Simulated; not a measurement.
# WS: magnetic states

The task, for WS: relax the cell, then find which magnetic order is lowest.

Method: DFT PBE, scalar-relativistic, plane waves, PAW for the base; runs at other levels say so in their headings and inputs.

1 further run of the same task is left out (for a known fault of the program).

## 1. Starting point

The structure is cubic, space group F-43m (No. 216). Conventional cell: a = 5.071 Å, b = 5.071 Å, c = 5.071 Å, α = 90.00°, β = 90.00°, γ = 90.00°. W (site symmetry -43m) is surrounded by 4 S at 2.20 Å. S (site symmetry -43m) has 4 W at 2.20 Å as nearest neighbours.

Coordinates:

```
W S
1.0
     0.00000    2.53564    2.53564
     2.53564    0.00000    2.53564
     2.53564    2.53564    0.00000
W S
1 1
Direct
  0.00000 0.00000 0.00000
  0.25000 0.25000 0.25000
```

This is a hypothetical structure, made by putting the elements on a prototype's sites.

## 2. Quick check of gap, pressure and forces

input.yaml

```yaml
crystal:
  lattice:
    - [0.0, 2.5356383981, 2.5356383981]
    - [2.5356383981, 0.0, 2.5356383981]
    - [2.5356383981, 2.5356383981, 0.0]
  atoms:
    - { symbol: W, position: [0.0, 0.0, 0.0], spin: 1.0 }
    - { symbol: S, position: [0.25, 0.25, 0.25] }
basis:
  ecutwfc: 420
kpoints:
  mp_grid: { grid: [6, 6, 6] }
hamiltonian:
  xc: pbe
scf:
  occupations: { method: gaussian, width: 0.1 }
  lower_state_search: "off"
output:
  forces: true
  stress: true
  eigenvalues: true
  populations: true
magnetization:
  spin_polarized: true
```

Launch:

```sh
> dft run input.yaml --threads 1 --pin off --max-ram 2560MiB --backend cpu --events-out ev --progress --plain --runs-dir out
```

Log (excerpt; [...] marks lines left out):

```text
Warning: RAYON_NUM_THREADS=1 ignored (pool sized by the plan → 1); use --threads N
[...]
Pseudopotentials: kind: paw
Pseudopotential: W, paw, valence charge 14, recommended cutoff 420 eV (normal), W.paw
Pseudopotential: S, paw, valence charge 6, recommended cutoff 420 eV (normal), S.paw
Functional definition: PBE
[...]
Crystal: 2 atoms, lattice volume = 32.606 Å³
Basis set: ecut = 420 eV, 609 PW (Γ), exchange–correlation on 48×48×48 points (8 copies of the dense FFT grid, shifted against one another)
Bands: 15, of which v1, the nominal top of the filled ones, is band 10 counted from 1 (9 counted from 0)
Symmetry: 24 space group operations
Space group: F-43m (ITA 216), of the structure as read, at distance tolerance 3.2e-5 Å
[...]
Fermi energy:    15.674790 eV
[...]
--- Forces (eV/Å), atoms counted from 1 ---
  atom   1  W     -0.00000000     0.00000000     0.00000000
  atom   2  S     -0.00000000     0.00000000     0.00000000
[...]
--- Stress (GPa, compression-positive) ---
       33.806713      -0.000000       0.000000
        0.000000      33.806713      -0.000000
        0.000000      -0.000000      33.806713
  P = ⅓ Tr σ = 33.8067 GPa (338.067 kbar)
--- Band table (eV; the first three rows and the last of 32) ---
  k-point 0 ↑: bands = ["-57.9281", "-22.3600", "-22.3600", "-22.3600", "-0.7093", "9.0243", "9.0243", "9.0243", "14.8546", "14.8546", "17.0335", "21.1991", "21.1991", "21.1991", "25.1263"]
[...]
--- Löwdin populations: 2 sites ---
  site symbol       q [e]    m [muB]
     0      W     13.9849     0.0275
     1      S      5.7157    -0.0011
  spilling = 0.014967 (of n_electrons = 20.000000)
```

Run time: 4 s. Hardware: 1 thread of Intel Xeon at 2.70GHz, shared host; peak memory 0.31 GiB.

By site:

```csv
atom,Löwdin electrons
W1,13.98
S2,5.72
```

The Löwdin counts miss 0.30 of the 20 electrons, which the atomic orbitals do not span, so they are no charges.

From the probe: pressure 33.8 GPa, largest force 0.00 eV/Å, gap on this mesh none (metal). Stress or forces are large, so a loose relaxation on a coarse mesh comes first.

## 3. A loose first relaxation

input.yaml

```yaml
crystal:
  lattice:
    - [0.0, 2.5356383981, 2.5356383981]
    - [2.5356383981, 0.0, 2.5356383981]
    - [2.5356383981, 2.5356383981, 0.0]
  atoms:
    - { symbol: W, position: [0.0, 0.0, 0.0] }
    - { symbol: S, position: [0.25, 0.25, 0.25] }
basis:
  ecutwfc: 420
kpoints:
  mp_grid: { grid: [6, 6, 6] }
hamiltonian:
  xc: pbe
scf:
  occupations: { method: gaussian, width: 0.1 }
output:
  forces: true
  stress: true
  eigenvalues: true
relax:
  adjacent_minimum: "off"
  f_tol: 0.05
  max_steps: 80
  cell: { stress_tol: 0.5 }
```

Launch:

```sh
> dft run input.yaml --threads 1 --pin off --max-ram 2560MiB --backend cpu --events-out ev --progress --plain --runs-dir out
```

Log:

```text
Warning: RAYON_NUM_THREADS=1 ignored (pool sized by the plan → 1); use --threads N
Engine: dft, x86_64-unknown-linux-gnu
Pseudopotentials: kind: paw
Pseudopotential: W, paw, valence charge 14, recommended cutoff 420 eV (normal), W.paw
Pseudopotential: S, paw, valence charge 6, recommended cutoff 420 eV (normal), S.paw
Functional definition: PBE
  parameter kappa = 0.804
  parameter beta = 0.06672455060314922
  exchange = pbe_x(kappa = kappa, mu = beta*pi^2/3)
  correlation = pbe_c(beta = beta)
Crystal: 2 atoms, lattice volume = 32.606 Å³
Basis set: ecut = 420 eV, 609 PW (Γ), exchange–correlation on 48×48×48 points (8 copies of the dense FFT grid, shifted against one another)
Bands: 14, of which v1, the nominal top of the filled ones, is band 10 counted from 1 (9 counted from 0)
Symmetry: 24 space group operations
Space group: F-43m (ITA 216), of the structure as read, at distance tolerance 3.2e-5 Å
k-points: 16 of 216 (time reversal used)
Non-local potential: W, projectors of the file, l = 0: 3, l = 1: 2, l = 2: 2, l = 3: 1
Non-local potential: S, projectors of the file, l = 0: 2, l = 1: 2, l = 2: 2
PAW form: soft (Blöchl's): semilocal exchange-correlation on the pseudo side does not see the compensation charge
PAW one-centre angular grid: W, 590 points (default); XC on 64 Gauss nodes
PAW one-centre angular grid: S, 110 points (default); XC on 64 Gauss nodes
Initial density: superposition of atomic densities (neutral atoms: chi_scale 0, normalization atom), corrected by the library's trained network
Initial wavefunctions: pseudopotential atomic-orbital guess
Functional: x = pbe(κ = 0.804, μ = 0.2195149727645171), c = pbe(β = 0.06672455060314922)
SCF iter   1: F=—  HF=-11285.465966 eV  |F-HF|=—  |Δ(HF+E_count)|=         —  Δρ=1.15e-2  dr2=2.04e-2  ethr=1.77e-3  ⟨swp⟩=5.2  Hψ=1342  notcnv=0
preconditioner: auto → Kerker (q_TF=auto, 2.515 Å⁻¹)  [metal: Δε(μ)=0.075 eV  Ē_g=9.737 eV  σ=0.100 eV  W_gap=0.38  n_scr=14 (ndim 8)  ℏωp=22.5 eV  f_vac=0.001  D(μ)=2.96/eV (n_scr^D=26)]
SCF iter   2: F=—  HF=-11285.462731 eV  |F-HF|=—  |Δ(HF+E_count)|=   3.23e-3  Δρ=6.80e-3  dr2=7.00e-3  ethr=1.02e-4  ⟨swp⟩=1.0  Hψ=352  notcnv=0
SCF iter   3: F=—  HF=-11285.463639 eV  |F-HF|=—  |Δ(HF+E_count)|=   9.08e-4  Δρ=6.29e-4  dr2=1.09e-4  ethr=3.50e-5  ⟨swp⟩=2.1  Hψ=298  notcnv=0
SCF iter   4: F=—  HF=-11285.463710 eV  |F-HF|=—  |Δ(HF+E_count)|=   7.12e-5  Δρ=2.53e-4  dr2=1.97e-5  ethr=5.45e-7  ⟨swp⟩=2.1  Hψ=325  notcnv=0
SCF iter   5: F=—  HF=-11285.463697 eV  |F-HF|=—  |Δ(HF+E_count)|=   1.38e-5  Δρ=5.61e-5  dr2=1.11e-6  ethr=9.86e-8  ⟨swp⟩=2.1  Hψ=300  notcnv=0
SCF iter   6: F=-11285.463697 eV  HF=-11285.463697 eV  |F-HF|=3.67e-9  |Δ(HF+E_count)|=   2.45e-7  Δρ=1.46e-5  dr2=7.17e-8  ethr=5.00e-10  ⟨swp⟩=6.4  Hψ=1104  notcnv=0
SCF 1 converged in 6 iterations: F = -11285.463697 eV  dr2 = 7.17e-8
relax step   1: F+E_penalty+E_count = -11285.46369694 eV  Δ(F+E_penalty+E_count) = +0.000e0 eV  max|allowed force component| = 3.585e-17 eV/Å  Δτ_max = 0.0000 Å  P = +33.806 GPa  Ω = 32.606 Å³  (6 SCF iters, dr2 threshold 1.00e-7 eV, accepted)
Crystal: 2 atoms, lattice volume = 37.610 Å³
Basis set: ecut = 420 eV, 725 PW (Γ), exchange–correlation on 48×48×48 points (8 copies of the dense FFT grid, shifted against one another)
Initial density: handed on by an earlier stage of this run
Initial wavefunctions: those handed on with the density
iter 1 solved again at ethr=3.04e-4 eV; its pass at ethr=3.10e-3 eV (dr2=6.09e-2 eV) is discarded
SCF iter   1: F=—  HF=-11285.973437 eV  |F-HF|=—  |Δ(HF+E_count)|=         —  Δρ=1.06e-2  dr2=5.98e-2  ethr=3.04e-4  ⟨swp⟩=1.0  Hψ=1490  notcnv=0
preconditioner: auto → Kerker (q_TF=auto, 2.456 Å⁻¹)  [metal: Δε(μ)=0.054 eV  Ē_g=8.730 eV  σ=0.100 eV  W_gap=0.29  n_scr=14 (ndim 8)  ℏωp=21.0 eV  f_vac=0.001  D(μ)=2.86/eV (n_scr^D=26)]
SCF iter   2: F=—  HF=-11285.960951 eV  |F-HF|=—  |Δ(HF+E_count)|=   1.25e-2  Δρ=6.50e-3  dr2=2.45e-2  ethr=2.99e-4  ⟨swp⟩=1.0  Hψ=224  notcnv=0
SCF iter   3: F=—  HF=-11285.953459 eV  |F-HF|=—  |Δ(HF+E_count)|=   7.49e-3  Δρ=1.33e-3  dr2=8.88e-4  ethr=1.23e-4  ⟨swp⟩=2.1  Hψ=298  notcnv=0
SCF iter   4: F=—  HF=-11285.953803 eV  |F-HF|=—  |Δ(HF+E_count)|=   3.44e-4  Δρ=5.53e-4  dr2=1.41e-4  ethr=4.44e-6  ⟨swp⟩=2.1  Hψ=326  notcnv=0
SCF iter   5: F=—  HF=-11285.953882 eV  |F-HF|=—  |Δ(HF+E_count)|=   7.88e-5  Δρ=1.61e-4  dr2=9.92e-6  ethr=7.05e-7  ⟨swp⟩=2.1  Hψ=306  notcnv=0
SCF iter   6: F=—  HF=-11285.953897 eV  |F-HF|=—  |Δ(HF+E_count)|=   1.50e-5  Δρ=3.65e-5  dr2=7.10e-7  ethr=4.96e-8  ⟨swp⟩=2.1  Hψ=313  notcnv=0
SCF iter   7: F=-11285.953897 eV  HF=-11285.953897 eV  |F-HF|=1.03e-8  |Δ(HF+E_count)|=   6.15e-7  Δρ=9.05e-6  dr2=3.95e-8  ethr=1.00e-9  ⟨swp⟩=6.7  Hψ=1069  notcnv=0
SCF 2 converged in 7 iterations: F = -11285.953897 eV  dr2 = 3.95e-8
relax step   2: F+E_penalty+E_count = -11285.95389740 eV  Δ(F+E_penalty+E_count) = -4.902e-1 eV  max|allowed force component| = 7.344e-17 eV/Å  Δτ_max = 0.0000 Å  P = +1.506 GPa  Ω = 37.610 Å³  energy of the carried Pulay correction = -1.396e-3 eV  (7 SCF iters, dr2 threshold 2.00e-7 eV, accepted)
Crystal: 2 atoms, lattice volume = 37.881 Å³
iter 1 solved again at ethr=6.56e-7 eV; its pass at ethr=3.10e-3 eV (dr2=1.31e-4 eV) is discarded
SCF iter   1: F=—  HF=-11285.955406 eV  |F-HF|=—  |Δ(HF+E_count)|=         —  Δρ=4.72e-4  dr2=1.09e-4  ethr=6.56e-7  ⟨swp⟩=2.0  Hψ=1390  notcnv=0
preconditioner: auto → Kerker (q_TF=auto, 2.453 Å⁻¹)  [metal: Δε(μ)=0.045 eV  Ē_g=8.706 eV  σ=0.100 eV  W_gap=0.24  n_scr=14 (ndim 8)  ℏωp=20.9 eV  f_vac=0.000  D(μ)=2.93/eV (n_scr^D=26)]
SCF iter   2: F=—  HF=-11285.955391 eV  |F-HF|=—  |Δ(HF+E_count)|=   1.51e-5  Δρ=2.86e-4  dr2=4.31e-5  ethr=5.45e-7  ⟨swp⟩=1.0  Hψ=224  notcnv=0
SCF iter   3: F=—  HF=-11285.955377 eV  |F-HF|=—  |Δ(HF+E_count)|=   1.42e-5  Δρ=6.09e-5  dr2=2.23e-6  ethr=2.15e-7  ⟨swp⟩=2.4  Hψ=312  notcnv=0
SCF iter   4: F=—  HF=-11285.955377 eV  |F-HF|=—  |Δ(HF+E_count)|=   1.57e-7  Δρ=2.59e-5  dr2=3.10e-7  ethr=1.12e-8  ⟨swp⟩=2.2  Hψ=310  notcnv=0
SCF iter   5: F=-11285.955377 eV  HF=-11285.955377 eV  |F-HF|=2.13e-8  |Δ(HF+E_count)|=   1.77e-7  Δρ=8.29e-6  dr2=2.57e-8  ethr=1.00e-9  ⟨swp⟩=4.8  Hψ=810  notcnv=0
SCF 3 converged in 5 iterations: F = -11285.955377 eV  dr2 = 2.57e-8
relax step   3: F+E_penalty+E_count = -11285.95537731 eV  Δ(F+E_penalty+E_count) = -1.480e-3 eV  max|allowed force component| = 7.691e-17 eV/Å  Δτ_max = 0.0000 Å  P = +0.334 GPa  Ω = 37.881 Å³  energy of the carried Pulay correction = -1.466e-3 eV  (5 SCF iters, dr2 threshold 2.00e-7 eV, accepted)
Basis set: ecut = 420 eV, 725 PW (Γ), exchange–correlation on 54×54×54 points (8 copies of the dense FFT grid, shifted against one another)
Initial wavefunctions: pseudopotential atomic-orbital guess (no wavefunctions were taken with the density)
iter 1 solved again at ethr=2.82e-8 eV; its pass at ethr=3.10e-3 eV (dr2=5.64e-6 eV) is discarded
SCF iter   1: F=—  HF=-11285.956925 eV  |F-HF|=—  |Δ(HF+E_count)|=         —  Δρ=3.46e-4  dr2=3.33e-6  ethr=2.82e-8  ⟨swp⟩=3.2  Hψ=1952  notcnv=0
preconditioner: auto → Kerker (q_TF=auto, 2.453 Å⁻¹)  [metal: Δε(μ)=0.045 eV  Ē_g=8.707 eV  σ=0.100 eV  W_gap=0.24  n_scr=14 (ndim 8)  ℏωp=20.9 eV  f_vac=0.000  D(μ)=2.93/eV (n_scr^D=26)]
SCF iter   2: F=—  HF=-11285.957061 eV  |F-HF|=—  |Δ(HF+E_count)|=   1.35e-4  Δρ=1.79e-4  dr2=8.83e-7  ethr=1.67e-8  ⟨swp⟩=1.4  Hψ=254  notcnv=0
SCF iter   3: F=—  HF=-11285.957104 eV  |F-HF|=—  |Δ(HF+E_count)|=   4.34e-5  Δρ=5.79e-6  dr2=8.47e-9  ethr=4.41e-9  ⟨swp⟩=2.6  Hψ=392  notcnv=0
SCF iter   4: F=-11285.957104 eV  HF=-11285.957104 eV  |F-HF|=2.81e-9  |Δ(HF+E_count)|=   1.26e-9  Δρ=2.03e-6  dr2=1.27e-9  ethr=1.00e-11  ⟨swp⟩=5.1  Hψ=828  notcnv=0
SCF 4 converged in 4 iterations: F = -11285.957104 eV  dr2 = 1.27e-9
relax step   4: F+E_penalty+E_count = -11285.95710431 eV  Δ(F+E_penalty+E_count) = -1.727e-3 eV  max|allowed force component| = 8.500e-17 eV/Å  Δτ_max = 0.0000 Å  P = +0.354 GPa  Ω = 37.881 Å³  stress off target by 3.54e-1 GPa  SCF on the basis re-selected at this cell (its energy is not comparable with the rows above)  (4 SCF iters)
basis re-selected at this cell: Δ(F+E_penalty+E_count) = -1.727e-3 eV, ΔP = +0.019 GPa vs the last step (what re-selecting the basis moved, of the pressure what is left beyond the Pulay correction that the steps carried, after the strain that the cell walked since its last selection, with what the two solves' SCF thresholds leave and, on support functions, any second-order correction that the steps lacked; it is no measure of the basis error at this ecutwfc). The dense FFT grid was sized anew with the basis: this SCF ran on 27×27×27 points, the steps before it on 24×24×24, so part of this shift can come from that change (see relax.cell in the input reference). This SCF's stress stands 3.54e-1 GPa from its target on what of the cell is left free (relax.cell.stress_tol is 5.00e-1 GPa) and its largest allowed force component is 8.50e-17 eV/Å (relax.f_tol is 5.00e-2 eV/Å): within both
SCF converged after 4 iterations
Free energy (F): -11285.957104 eV
Harris-Foulkes:  -11285.957104 eV  (|F-HF|=2.81e-9)
Internal energy: -11285.942436 eV  (E = F + TS)
E sigma→0 (E₀):  -11285.949770 eV
Entropy (-TS):   -0.014668 eV (-7.334 meV/atom)
Fermi energy:    13.067140 eV
--- Per-component energies (eV) ---
  E_band       = -184.326319
  E_kinetic    = 561.986626
  E_local      = -1145.391904  (includes V_loc(G=0)·N_el)
  E_nonlocal   = 30.735047
  E_hartree    = 412.882769
  E_xc         = -363.721203
  E_vxc        = -325.975259  (∫ρ·V_xc dr)
  E_paw        = -9163.980787  (= ΣΔE_a)
  E_vpaw       = -131.446657  (= ΣTr[D̂ρ^β])
  E_aug_tail   = -0.000053  (compensation charges beyond the density's cutoff)
  E_ewald      = -1618.452932
  E_smearing   = -0.014668  (= −TS)
  E_closure    = -0.000000  (closes the sum)
  Σ components = -11285.957104   (vs F -11285.957104, Δ=0.00e0)
--- Forces (eV/Å), atoms counted from 1 ---
  atom   1  W     -0.00000000     0.00000000     0.00000000
  atom   2  S     -0.00000000     0.00000000    -0.00000000
  max |Σ_I F_I| component: 2.28e-16 eV/Å
--- Stress (GPa, compression-positive) ---
        0.353676       0.000000       0.000000
        0.000000       0.353676       0.000000
        0.000000       0.000000       0.353676
  P = ⅓ Tr σ = 0.3537 GPa (3.537 kbar)
--- Band table (eV; the first three rows and the last of 16) ---
  k-point 0: bands = ["-60.8329", "-25.1593", "-25.1593", "-25.1593", "-2.5790", "7.0568", "7.0568", "7.0568", "12.4499", "12.4499", "13.8549", "17.9253", "17.9253", "17.9253"]
  k-point 1: bands = ["-60.8324", "-25.1814", "-25.1626", "-25.1626", "-2.3412", "6.7015", "7.1959", "7.1959", "12.3297", "12.3297", "14.8498", "16.9214", "17.9217", "17.9217"]
  k-point 2: bands = ["-60.8313", "-25.2254", "-25.1691", "-25.1691", "-1.8481", "6.3258", "7.4334", "7.4334", "12.5155", "12.5155", "14.1244", "16.6507", "16.6948", "16.6948"]
  k-point 15: bands = ["-60.8300", "-25.2365", "-25.2016", "-25.1910", "-1.2536", "6.1769", "7.5340", "8.4340", "10.8594", "12.2529", "13.5718", "14.6282", "15.8019", "20.7432"]
--- Relaxed structure (3 steps of the walk, 3 accepted, 1 SCFs on fresh bases) ---
  F+E_penalty+E_count = -11285.95710431 eV   max|allowed force component| = 8.500e-17 eV/Å   (the final SCF, on the basis selected at the relaxed cell)
  cell:  # Å, volume = 37.8813 Å³
    - [-3.464852982369e-33, 2.665620591932376, 2.665620591932376]
    - [2.665620591932376, -6.318261320790531e-33, 2.665620591932376]
    - [2.665620591932376, 2.665620591932376, -6.114446439474708e-33]
  atoms:
    - { symbol: W, position: [2.1520424651977377e-34, 3.797721997407777e-35, 1.2659073324692576e-35] }
    - { symbol: S, position: [0.25, 0.25, 0.25] }
```

It took 5.8 s on 1 thread of Intel Xeon at 2.70GHz, shared host; peak memory 0.33 GiB.

Relaxation path:

| step | E - E(step 1) (eV/cell) | largest force component (eV/Å) | pressure (GPa) | volume (Å³) |
| --- | --- | --- | --- | --- |
| 1 | 0.0000 | 0.0000 | 33.81 | 32.61 |
| 2 | -0.4902 | 0.0000 | 1.51 | 37.61 |
| 3 | -0.4917 | 0.0000 | 0.33 | 37.88 |
| 4 | -0.4934 | 0.0000 | 0.35 | 37.88 |

Step 1 is the start. Step 4 repeats the geometry before it on a plane-wave basis chosen anew for that cell, so its energy need not be comparable with the rows above.

Lengths and angles in the start's conventional setting:

|  | before | after | change |
| --- | --- | --- | --- |
| a (Å) | 5.071 | 5.331 | +5.1 % |
| b (Å) | 5.071 | 5.331 | +5.1 % |
| c (Å) | 5.071 | 5.331 | +5.1 % |
| volume (Å³/atom) | 16.30 | 18.94 | +16.2 % |
| shortest distance (Å) | 2.196 | 2.308 | +5.1 % |
| space group (0.01 Å) | F-43m | F-43m | same |

Forces and stress were held to the start's 24 operations: a distortion of lower symmetry was not tested.

(Continued in part 2 of 4.)
